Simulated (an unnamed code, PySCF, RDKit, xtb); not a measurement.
**Isomers of CH3FS2W, a sample narrowed down**

Which of a sample of isomers of CH3FS2W is the most stable in the gas at 298.15 K, and what are its properties? The sample is small against all isomers, and the most stable one of this formula need not be in it. One structure proposed beforehand is put among the starts (marked given), to see whether the search confirms or beats it.

Plan: many cheap relaxations first (GFN2-xTB), then density-functional screening, relaxation at PBE0-D4/def2-SVP, vibrations (at GFN2-xTB) and a final energy. The numbers are computed, not measured.

1 further run of the same task is left out (it didn't finish).

### Step 1. Drawing up candidates

Isomers were drawn by moving bonds and hydrogen atoms under normal valences; this is a sample, not all of them. O–O, O–halogen and N–halogen bonds and N–N–N chains are not drawn. That gives 1 candidate.

```
label                   SMILES     spin
 c385  [CH3][W]([F])(=[S])=[S]  singlet
```

Candidates are built by distance geometry, with a force field where one applies, in up to four conformers (letters a to d). 6 more come from a given structure, shaken or with two atoms exchanged.

### Step 2. Cheap relaxation of all starts

All 10 starts are relaxed the same way. One of them, c770 (given structure with two atoms exchanged), in full:

start.xyz

```xyz
8
c770
C     -0.920940    -0.160640     0.643150
F      2.319600    -0.839590     0.305280
S      0.339640    -0.630990    -2.469030
S      0.917850     0.057160    -0.487930
W      1.130310     2.216750    -0.641410
H     -0.719810     0.054420     1.713300
H     -1.311320    -1.195190     0.587190
H     -1.755330     0.498080     0.349450
```

Launch:

```sh
$ xtb start.xyz --gfn 2 --opt --uhf 2
```

Output, shortened:

```text
* xtb version 6.7.1
[...]
          :  # basis functions                  41          :
[...]
          :  # electrons                        32          :
[...]
          :  Hamiltonian                  GFN2-xTB          :
[...]
          :  net charge                          0          :
          :  unpaired electrons                  2          :
[...]
   *** convergence criteria satisfied after 83 iterations ***
[...]
   *** GEOMETRY OPTIMIZATION CONVERGED AFTER 16 ITERATIONS ***
[...]
   *** convergence criteria satisfied after 3 iterations ***
[...]
         ::                     SUMMARY                     ::
         :::::::::::::::::::::::::::::::::::::::::::::::::::::
         :: total energy             -17.238859951792 Eh    ::
         :: gradient norm              0.000391837043 Eh/a0 ::
         :: HOMO-LUMO gap              0.555043027997 eV    ::
         ::.................................................::
         :: SCC energy               -17.322798333586 Eh    ::
         :: -> isotropic ES           -0.058864881956 Eh    ::
         :: -> anisotropic ES         -0.005637644275 Eh    ::
         :: -> anisotropic XC          0.008097311239 Eh    ::
         :: -> dispersion             -0.007418435409 Eh    ::
         :: repulsion energy           0.083938381794 Eh    ::
         :: add. restraining           0.000000000000 Eh    ::
         :: total charge              -0.000000000495 e     ::
         :::::::::::::::::::::::::::::::::::::::::::::::::::::
[...]
        17        1.0003           -0.3840211             -10.4497 (HOMO)
        18        0.0000           -0.3636237              -9.8947 (LUMO)
[...]
     #   Z          covCN         q      C6AA      α(0)
     1   6 C        3.746    -0.164    23.767     6.954
     2   9 F        0.785    -0.260    11.872     4.070
     3  16 S        1.869     0.019   140.262    19.933
     4  16 S        3.680     0.751   114.104    17.978
     5  74 W        1.834    -0.718   694.014    58.103
     6   1 H        0.925     0.122     1.598     1.977
     7   1 H        0.925     0.124     1.581     1.966
     8   1 H        0.925     0.126     1.566     1.957
[...]
     #   Z sym  total        # sym  WBO       # sym  WBO       # sym  WBO
 ---------------------------------------------------------------------------
     1   6 C    3.951 --     7 H    0.964     6 H    0.961     8 H    0.955
                             4 S    0.844     5 W    0.145
     2   9 F    1.148 --     4 S    0.920     5 W    0.124
     3  16 S    2.485 --     4 S    1.245     5 W    1.104
     4  16 S    4.115 --     3 S    1.245     5 W    1.069     2 F    0.920
                             1 C    0.844
     5  74 W    2.458 --     3 S    1.104     4 S    1.069     1 C    0.145
                             2 F    0.124
     6   1 H    0.985 --     1 C    0.961
     7   1 H    0.985 --     1 C    0.964
     8   1 H    0.984 --     1 C    0.955
 ---------------------------------------------------------------------------
[...]
molecular dipole:
                 x           y           z       tot (Debye)
 q only:       -2.129      -2.253       1.473
   full:       -1.592      -1.229       1.595       6.524
molecular quadrupole (traceless):
[...]
          | TOTAL ENERGY              -17.238859951792 Eh   |
          | GRADIENT NORM               0.000391837043 Eh/α |
          | HOMO-LUMO GAP               0.555043027997 eV   |
           -------------------------------------------------
[...]
```

Hardware: 2 threads of Intel Xeon Platinum 8488C (Sapphire Rapids), shared host.

### Step 3. Distinct minima at GFN2-xTB

10 of the 10 relaxations converged; 4 ended on a minimum already found. 6 distinct structures remain:

```
label    start             SMILES after     spin  energy (kcal/mol)           note
 c145  altered  [F][WH3]12[S][C]1[S]2 ‡  triplet                0.0               
 c954  altered  [CH3][W]([F])(=[S])=[S]  singlet               25.2               
c385d    drawn  [CH3][W]([F])(=[S])=[S]  singlet               25.4               
 c581  altered  [CH][W]([F])[S].[SH2] ‡  triplet              134.7  loosely bound
 c410  altered  [CH3][S]1([F])[S][W]1 ‡  singlet              157.8               
 c770  altered  [CH3][S]1([F])[S][W]1 ‡  triplet              159.4
```

‡ marks the bonded skeleton alone, with all bonds drawn single: no Lewis structure was assigned that passes a check against the bond lengths.

GFN2-xTB has no spin polarisation, so it can't rank spin states and is rough for open shells.

### Step 4. Second filter: single points

A choice of the minima (the low ones first, few conformers of a pattern, up to a cap) and the lowest that fell apart get a single point at r2SCAN-D4/def2-SVP on the tight-binding geometry. The lowest singlets are also tried as triplets at the same geometry (label ending in t). The first, c954:

input.yaml

```yaml
crystal:
  periodic: [false, false, false]
  atoms:
    - {symbol: C, position_ang: [-0.701569, -0.275138, 0.578920]}
    - {symbol: F, position_ang: [2.535809, -0.747598, -0.037623]}
    - {symbol: S, position_ang: [0.344811, -0.430626, -2.640168]}
    - {symbol: S, position_ang: [1.129428, 2.302395, -0.644074]}
    - {symbol: W, position_ang: [1.036703, 0.128723, -0.654676]}
    - {symbol: H, position_ang: [-0.484374, -0.021442, 1.636475]}
    - {symbol: H, position_ang: [-0.966528, -1.350518, 0.549496]}
    - {symbol: H, position_ang: [-1.620771, 0.274654, 0.314564]}
basis:
  gaussian:
    orbitals: def2-SVP
hamiltonian:
  xc: {name: r2SCAN}
  dispersion: d4
scf:
  lower_state_search: off
output: {orbitals: {seedname: orbitals}}
```

Launch:

```sh
$ dft run input.yaml --threads 2 --pin off --max-ram 5220MiB --events-out events.jsonl --progress --plain --runs-dir runs
```

Output, shortened:

```text
Warning: RAYON_NUM_THREADS=2 ignored (pool sized by the plan → 2); use --threads N
Functional definition: r2SCAN
  name "r2SCAN"
[...]
1197 factors; their error is unknown
[...]
mean field -27291.83369293 eV, -1002.9563891457 hartree, gradient 5.3e-6 eV, S^2 0.000000; 0 other end points of the search recorded, 0 dependent functions left out
reference -27291.83371267 eV, -1002.9563898711 hartree; 32, 32 occupied and 79, 79 virtual orbitals, 1197 factors
Total energy: -27291.89210428 eV, -1002.9585357235 hartree
Checks for a lower state left out: stability, starts, cluster_reference, orbital_swaps, neighbouring_geometries, increment
```

Run time: 2.4 s. Hardware: 2 threads of Intel Xeon Platinum 8488C (Sapphire Rapids), shared host; peak memory 0.17 GiB.

Relative energies in kcal/mol, each column from its lowest structure that stays in one piece:

```
label                   SMILES     spin  GFN2-xTB  r2SCAN-D4/def2-SVP
 c954  [CH3][W]([F])(=[S])=[S]  singlet      25.2                 0.0
c385d  [CH3][W]([F])(=[S])=[S]  singlet      25.4                 1.6
c954t  [CH3][W]([F])(=[S])=[S]  triplet         –                53.1
 c581  [CH][W]([F])[S].[SH2] ‡  triplet     134.7               105.7
 c145  [F][WH3]12[S][C]1[S]2 ‡  triplet       0.0               185.1
```

‡ marks the bonded skeleton alone, with all bonds drawn single: no Lewis structure was assigned that passes a check against the bond lengths.

### Step 5. Third filter: density-functional geometries

3 candidates are relaxed at PBE0-D4/def2-SVP (chosen among the lowest in one piece, with other spins of them). The first, c954:

input.yaml, as its differences from that of step 4:

```diff
@@ -12,9 +12,5 @@
 basis:
-  gaussian:
-    orbitals: def2-SVP
-hamiltonian:
-  xc: {name: r2SCAN}
-  dispersion: d4
-scf:
-  lower_state_search: off
-output: {orbitals: {seedname: orbitals}}
+  gaussian: {orbitals: def2-SVP}
+hamiltonian: {xc: pbe0, dispersion: d4}
+scf: {lower_state_search: off}
+relax: {f_tol: 0.006}
```

Launch:

```sh
$ dft run input.yaml --threads 2 --pin off --max-ram 5220MiB --events-out events.jsonl --progress --plain --runs-dir runs
```

Output, shortened:

```text
Warning: RAYON_NUM_THREADS=2 ignored (pool sized by the plan → 2); use --threads N
[...]
Functional definition: PBE0
  name "PBE0"
[...]
1159 factors; integrals over basis functions are off by at most 3.7e-4 eV
[...]
mean field -27281.78653550 eV, -1002.5871629206 hartree, gradient 2.7e-6 eV, S^2 0.000000; 0 other end points of the search recorded, 0 dependent functions left out
[...]
reference -27281.78658077 eV, -1002.5871645840 hartree; 32, 32 occupied and 79, 79 virtual orbitals, 1159 factors
relax step   1: F+E_penalty+E_count = -27282.00622429 eV  Δ(F+E_penalty+E_count) = +0.000e0 eV  max|allowed force component| = 2.201e0 eV/Å  Δτ_max = 0.0000 Å  (18 SCF iters, accepted)
[...]
relax step   5: F+E_penalty+E_count = -27282.20902075 eV  Δ(F+E_penalty+E_count) = -2.286e-4 eV  max|allowed force component| = 2.184e-2 eV/Å  Δτ_max = 0.0174 Å  (25 SCF iters, accepted)
[...]
Total energy: -27282.20912772 eV, -1002.6026928982 hartree
Atom 0 at    -0.683683    -0.267149     0.564250 Å, force     0.002881    -0.000867     0.000711 eV/Å
Atom 1 at     2.459255    -0.768221    -0.030277 Å, force     0.004746    -0.003310     0.002014 eV/Å
Atom 2 at     0.314936    -0.433778    -2.584562 Å, force    -0.000296     0.000101     0.000377 eV/Å
Atom 3 at     1.124795     2.258312    -0.571857 Å, force    -0.000081    -0.000465     0.000426 eV/Å
Atom 4 at     0.961329     0.145121    -0.649281 Å, force    -0.003896     0.003969    -0.003564 eV/Å
Atom 5 at    -0.438425     0.048991     1.593363 Å, force    -0.001055     0.001133     0.000688 eV/Å
Atom 6 at    -0.866183    -1.355751     0.538215 Å, force    -0.000911    -0.000518    -0.000088 eV/Å
Atom 7 at    -1.598516     0.252927     0.243063 Å, force    -0.001388    -0.000043    -0.000565 eV/Å
Dipole moment:    -0.293063    -0.184832     0.365311 e Å
Checks for a lower state left out: stability, starts, cluster_reference, orbital_swaps, neighbouring_geometries, increment
```

Wall time 20 s (2 threads of Intel Xeon Platinum 8488C (Sapphire Rapids), shared host); peak memory 0.24 GiB.

Energy change by step (eV): 0.0000, -0.1138, -0.2012, -0.2026, -0.2028, -0.2029.

After the run. Bond lengths: C1–W5 2.085 Å, F2–W5 1.860 Å, S3–W5 2.121 Å, S4–W5 2.121 Å, C1–H6 1.104 Å, C1–H7 1.104 Å, C1–H8 1.100 Å. Some angles: C1–W5–F2 110.1°, C1–W5–S3 103.7°, C1–W5–S4 103.7°, F2–W5–S3 114.5°, F2–W5–S4 114.5°, S3–W5–S4 109.2°, W5–C1–H6 108.1°, W5–C1–H7 108.2°, W5–C1–H8 113.1°, H6–C1–H7 109.9°.

### Step 6. After refinement

```
label     spin  r2SCAN-D4/def2-SVP (kcal/mol)  PBE0-D4/def2-SVP, relaxed (kcal/mol)     time                  note
 c954  singlet                            0.0                                   0.0     20 s                      
c385d  singlet                            1.6                                   0.0     37 s  same minimum as c954
c954t  triplet                           53.1                                  48.3  2.1 min
```

c954: Bond lengths: C1–W5 2.085 Å, F2–W5 1.860 Å, S3–W5 2.121 Å, S4–W5 2.121 Å, C1–H6 1.104 Å, C1–H7 1.104 Å, C1–H8 1.100 Å. Some angles: C1–W5–F2 110.1°, C1–W5–S3 103.7°, C1–W5–S4 103.7°, F2–W5–S3 114.5°, F2–W5–S4 114.5°, S3–W5–S4 109.2°, W5–C1–H6 108.1°, W5–C1–H7 108.2°, W5–C1–H8 113.1°, H6–C1–H7 109.9°.

c385d: Bond lengths: C1–W5 2.085 Å, F2–W5 1.861 Å, S3–W5 2.121 Å, S4–W5 2.121 Å, C1–H6 1.104 Å, C1–H7 1.100 Å, C1–H8 1.104 Å. Some angles: C1–W5–F2 110.2°, C1–W5–S3 103.7°, C1–W5–S4 103.7°, F2–W5–S3 114.5°, F2–W5–S4 114.5°, S3–W5–S4 109.2°, W5–C1–H6 108.2°, W5–C1–H7 113.0°, W5–C1–H8 108.1°, H6–C1–H7 108.8°.

c954t: Bond lengths: C1–W5 2.081 Å, F2–W5 1.872 Å, S3–W5 2.195 Å, S4–W5 2.195 Å, C1–H6 1.108 Å, C1–H7 1.107 Å, C1–H8 1.101 Å. Some angles: C1–W5–F2 118.6°, C1–W5–S3 107.2°, C1–W5–S4 107.2°, F2–W5–S3 117.2°, F2–W5–S4 117.1°, S3–W5–S4 84.1°, W5–C1–H6 107.5°, W5–C1–H7 107.6°, W5–C1–H8 115.7°, H6–C1–H7 108.3°.

### Step 7. Vibrations and thermal terms

The lowest few in one piece go on as finalists. In this search the thermal terms come from GFN2-xTB at its own nearest minimum. The first, c954:

start.xyz

```xyz
8
c954
C     -0.683683    -0.267149     0.564250
F      2.459255    -0.768221    -0.030277
S      0.314936    -0.433778    -2.584562
S      1.124795     2.258312    -0.571857
W      0.961329     0.145121    -0.649281
H     -0.438425     0.048991     1.593363
H     -0.866183    -1.355751     0.538215
H     -1.598516     0.252927     0.243063
```

Launch:

```sh
$ xtb start.xyz --gfn 2 --ohess tight
```

Output, shortened:

```text
* xtb version 6.7.1
[...]
          :  # basis functions                  41          :
[...]
          :  # electrons                        32          :
[...]
          :  Hamiltonian                  GFN2-xTB          :
[...]
          :  net charge                          0          :
          :  unpaired electrons                  0          :
[...]
   *** convergence criteria satisfied after 25 iterations ***
[...]
   *** GEOMETRY OPTIMIZATION CONVERGED AFTER 9 ITERATIONS ***
[...]
   *** convergence criteria satisfied after 3 iterations ***
[...]
         ::                     SUMMARY                     ::
         :::::::::::::::::::::::::::::::::::::::::::::::::::::
         :: total energy             -17.452768632058 Eh    ::
         :: gradient norm              0.000380454990 Eh/a0 ::
         :: HOMO-LUMO gap              1.629102301292 eV    ::
         ::.................................................::
         :: SCC energy               -17.544829588150 Eh    ::
         :: -> isotropic ES           -0.010407455696 Eh    ::
         :: -> anisotropic ES         -0.002308260312 Eh    ::
         :: -> anisotropic XC          0.004431722607 Eh    ::
         :: -> dispersion             -0.006929498147 Eh    ::
         :: repulsion energy           0.092060956091 Eh    ::
         :: add. restraining           0.000000000000 Eh    ::
         :: total charge               0.000000000000 e     ::
         :::::::::::::::::::::::::::::::::::::::::::::::::::::
[...]
        16        2.0000           -0.3981956             -10.8355 (HOMO)
        17                         -0.3383271              -9.2064 (LUMO)
[...]
     #   Z          covCN         q      C6AA      α(0)
     1   6 C        3.692    -0.215    24.974     7.151
     2   9 F        0.759    -0.283    12.132     4.114
     3  16 S        0.949    -0.262   150.297    20.736
     4  16 S        0.949    -0.262   150.297    20.736
     5  74 W        3.579     0.724   434.272    45.962
     6   1 H        0.922     0.095     1.834     2.118
     7   1 H        0.922     0.095     1.834     2.118
     8   1 H        0.923     0.108     1.715     2.048
[...]
          | TOTAL ENERGY              -17.452768632053 Eh   |
          | TOTAL ENTHALPY            -17.405888117256 Eh   |
          | TOTAL FREE ENERGY         -17.450112395388 Eh   |
          | GRADIENT NORM               0.000380450276 Eh/α |
[...]
```

### Step 8. Thermal terms of the finalists

As xtb prints them, at 298.15 K, with its own treatment of low modes:

```
label                   SMILES     spin  lowest mode (cm⁻¹)  zero-point (kcal/mol)  G − E (kcal/mol)
 c954  [CH3][W]([F])(=[S])=[S]  singlet                  65                   23.6               1.7
c954t  [CH3][W]([F])(=[S])=[S]  triplet                  27                   23.2               0.7
```

### Step 9. Energies at the top level

Single points at CCSD(T)/def2-SVP on the refined geometries decide the order.

c954, CCSD(T)/def2-SVP:

input.yaml

```yaml
crystal:
  periodic: [false, false, false]
  atoms:
    - {symbol: C, position_ang: [-0.683683, -0.267149, 0.564250]}
    - {symbol: F, position_ang: [2.459255, -0.768221, -0.030277]}
    - {symbol: S, position_ang: [0.314936, -0.433778, -2.584562]}
    - {symbol: S, position_ang: [1.124795, 2.258312, -0.571857]}
    - {symbol: W, position_ang: [0.961329, 0.145121, -0.649281]}
    - {symbol: H, position_ang: [-0.438425, 0.048991, 1.593363]}
    - {symbol: H, position_ang: [-0.866183, -1.355751, 0.538215]}
    - {symbol: H, position_ang: [-1.598516, 0.252927, 0.243063]}
basis:
  gaussian:
    orbitals: def2-SVP
total_charge: 0
correlation:
  method: ccsd_t
  frozen_orbitals: {W: 0, S: 5, F: 1, H: 0, C: 1}
```

Launch:

```sh
$ dft run input.yaml --threads 2 --pin off --max-ram 5220MiB --events-out events.jsonl --progress --plain --runs-dir runs
```

Output, shortened:

```text
Warning: RAYON_NUM_THREADS=2 ignored (pool sized by the plan → 2); use --threads N
Functional definition: HF
  name "HF"
[...]
1062 factors; integrals over basis functions are off by at most 1.2e-3 eV
[...]
mean field -27217.80426600 eV, -1000.2358578853 hartree, gradient 3.6e-6 eV, S^2 0.000000; 0 other end points of the search recorded, 0 dependent functions left out
12 core orbitals not correlated: weight in the atoms' cores, before any rotation towards them, 1.000 or more for the frozen orbitals, at most 0.000 for the correlated occupied ones
reference -27217.80426600 eV, -1000.2358578853 hartree; 20, 20 occupied and 79, 79 virtual orbitals, 1062 factors
second order -26.82083379 eV of doubles, -0.00000000 eV of singles
cycle   1  -24.42165264 eV  change     2.4e0 eV  update   2.8e-1
[...]
cycle  12  -26.10560208 eV  change    4.9e-5 eV  update   2.4e-5
perturbative correction -1.35671441 eV, -0.0498583349 hartree
Total energy: -27245.26658249 eV, -1001.2450794017 hartree
```

It took 22 s on 2 threads of Intel Xeon Platinum 8488C (Sapphire Rapids), shared host; peak memory 0.6 GiB.

### Step 10. c954 at MP2/def2-TZVPP

input.yaml

```yaml
crystal:
  periodic: [false, false, false]
  atoms:
    - symbol: C
      position_ang: [-0.683683, -0.267149, 0.564250]
    - symbol: F
      position_ang: [2.459255, -0.768221, -0.030277]
    - symbol: S
      position_ang: [0.314936, -0.433778, -2.584562]
    - symbol: S
      position_ang: [1.124795, 2.258312, -0.571857]
    - symbol: W
      position_ang: [0.961329, 0.145121, -0.649281]
    - symbol: H
      position_ang: [-0.438425, 0.048991, 1.593363]
    - symbol: H
      position_ang: [-0.866183, -1.355751, 0.538215]
    - symbol: H
      position_ang: [-1.598516, 0.252927, 0.243063]
basis:
  gaussian: {orbitals: def2-TZVPP}
correlation: {method: mp2, frozen_orbitals: {W: 0, S: 5, F: 1, H: 0, C: 1}}
```

Launch:

```sh
$ dft run input.yaml --threads 2 --pin off --max-ram 5220MiB --events-out events.jsonl --progress --plain --runs-dir runs
```

Output:

```text
Warning: RAYON_NUM_THREADS=2 ignored (pool sized by the plan → 2); use --threads N
Functional definition: HF
  name "HF"
  exchange = exact_x
  correlation = 0
1490 factors; integrals over basis functions are off by at most 1.2e-3 eV
mean field evaluation 1: about -27223.6324 eV, gradient 5.5e1 eV
mean field evaluation 2: about -27223.9787 eV, gradient 5.6e1 eV
mean field evaluation 4: about -27230.5664 eV, gradient 9.3e0 eV
mean field evaluation 8: about -27230.8068 eV, gradient 1.0e0 eV
mean field evaluation 16: about -27230.8125 eV, gradient 2.2e-6 eV
mean field -27230.81248963 eV, -1000.7139012862 hartree, gradient 2.4e-6 eV, S^2 0.000000; 1 other end points of the search recorded, 0 dependent functions left out
12 core orbitals not correlated: weight in the atoms' cores, before any rotation towards them, 1.000 or more for the frozen orbitals, at most 0.000 for the correlated occupied ones
reference -27230.81248963 eV, -1000.7139012862 hartree; 20, 20 occupied and 212, 212 virtual orbitals, 1490 factors
second order -35.29588490 eV of doubles, -0.00000000 eV of singles
Total energy: -27266.10837453 eV, -1002.0110011318 hartree
```

Wall time 11 s (2 threads of Intel Xeon Platinum 8488C (Sapphire Rapids), shared host); peak memory 0.63 GiB.

(Continued in part 2 of 2.)
